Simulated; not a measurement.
# CH6B2Ge: rigid scan of one bond length

How does the energy of CH6B2Ge change as one bond is stretched? Aim: a rigid scan of one bond length, for CH6B2Ge, run from a script.

Program: the Python package of the program. Level of theory: r2SCAN/def2-SVP. These are calculated values, not measurements.

**1. The structure**

Bond lengths: B1–B2 1.709 Å, B2–Ge3 2.004 Å, B1–C4 1.644 Å, Ge3–C4 1.901 Å, B1–H5 1.190 Å, B2–H6 1.163 Å, Ge3–H7 1.608 Å, Ge3–H8 1.493 Å, C4–H9 1.045 Å, C4–H10 1.146 Å. Angles (14 of 18 angles, heavy atoms first): B1–B2–Ge3 91.9°, B2–B1–C4 93.1°, B2–Ge3–C4 77.1°, B1–C4–Ge3 97.8°, B1–B2–H6 133.6°, Ge3–B2–H6 134.4°, B2–B1–H5 136.1°, C4–B1–H5 130.5°, B2–Ge3–H7 111.6°, B2–Ge3–H8 115.5°, C4–Ge3–H7 109.4°, C4–Ge3–H8 116.5°, B1–C4–H9 114.8°, B1–C4–H10 110.4°.

The script holds or builds the structure itself.

**2. Script**

File ch6b2ge_scan.py:

```python
"""Potential curve of CH6B2Ge along one bond."""

import dft as az
from ase import Atoms
import matplotlib.pyplot as plt
import numpy as np

atoms = Atoms(["B", "B", "Ge", "C", "H", "H", "H", "H", "H", "H"], positions=[
    (0.1888, -0.705, -1.2151),
    (-0.2253, -1.3668, 0.305),
    (-0.2063, 0.4402, 1.1722),
    (0.2749, 0.8273, -0.6254),
    (0.2891, -1.1115, -2.3287),
    (-0.4186, -2.4492, 0.6833),
    (1.0783, 0.6286, 2.1206),
    (-1.5339, 0.9476, 1.6302),
    (1.2173, 1.2725, -0.696),
    (-0.581, 1.4651, -1.0432),
])
geometry = az.Crystal.molecule_from_ase(atoms)

symbols = [site.symbol for site in geometry.cartesian_sites]
start = np.array([site.position_ang for site in geometry.cartesian_sites])
axis = (start[9] - start[3]) / np.linalg.norm(start[9] - start[3])
moving = [9]
lengths, energies = [0.97, 1.05, 1.15, 1.26, 1.43, 1.72, 2.06, 2.52], []
for length in lengths:
    xyz = start.copy()
    xyz[moving] += (length - np.linalg.norm(start[9] - start[3])) * axis
    point = az.Crystal.molecule()
    for symbol, place in zip(symbols, xyz):
        point = point.atom(symbol, place.tolist())
    setup = (
        point.calculation()
        .basis(gaussian="def2-SVP")
        .functional("r2scan")
        .accuracy("medium")
    )
    summary = setup.run().report
    energies.append(summary["free_energy_ev"])
    print(f"r = {length:6.3f} A  E = {energies[-1]:.5f} eV  <S^2> = {abs(summary['mean_field']['state']['spin_squared']):.3f}")

print("energy above the lowest point (eV):", [round(e - min(energies), 3) for e in energies])
plt.figure(figsize=(4.5, 3))
plt.plot(lengths, np.array(energies) - min(energies), "o-")
plt.xlabel("bond length (A)")
plt.ylabel("E - E(min) (eV)")
plt.tight_layout()
plt.savefig("scan.png", dpi=100)
```

**3. Running it**

The run is started by

```sh
$ python ch6b2ge_scan.py
```

The log of the run:

```text
r =  0.970 A  E = -58990.71910 eV  <S^2> = 0.000
r =  1.050 A  E = -58991.06048 eV  <S^2> = 0.000
r =  1.150 A  E = -58991.09722 eV  <S^2> = 0.000
r =  1.260 A  E = -58990.85258 eV  <S^2> = 0.000
r =  1.430 A  E = -58990.21607 eV  <S^2> = 0.000
r =  1.720 A  E = -58989.02127 eV  <S^2> = 0.000
r =  2.060 A  E = -58987.88385 eV  <S^2> = 0.000
r =  2.520 A  E = -58986.87363 eV  <S^2> = 0.000
energy above the lowest point (eV): [0.378, 0.037, 0.0, 0.245, 0.881, 2.076, 3.213, 4.224]
```

Wall time 58 s (1 thread of Arm Neoverse V2, shared host); peak memory 0.26 GiB.

Lines on the test bed's own set-up are left out of the output.

**4. Run by run**

The 8 runs, in the order started:

| run | distance (Å) | energy from run 3 (eV) | SCF cycles | CPU time (s) |
| --- | --- | --- | --- | --- |
| 1 | 0.97 | 0.3781 | 18 | 6 |
| 2 | 1.05 | 0.0367 | 18 | 6 |
| 3 | 1.15 | 0.0000 | 17 | 6 |
| 4 | 1.26 | 0.2446 | 17 | 6 |
| 5 | 1.43 | 0.8812 | 18 | 6 |
| 6 | 1.72 | 2.0759 | 18 | 6.1 |
| 7 | 2.06 | 3.2134 | 19 | 6.1 |
| 8 | 2.52 | 4.2236 | 35 | 14 |

**5. Results**

| quantity | value |
| --- | --- |
| runs compared | 8 |
| range of energy | 4.224 eV |
| lowest point, distance (Å) | 1.15 |

In words: The curve has its lowest point inside the range, at 1.15. The ends stand 0.378 and 4.22 eV above it. The distance scanned is the script's pair 3, 9. Notes:
- The rest of the molecule is held rigid at a force-field or estimated start geometry, and the basis set is modest; single-reference methods fail as a bond breaks.
- The orbitals are restricted, so S² is zero by construction.
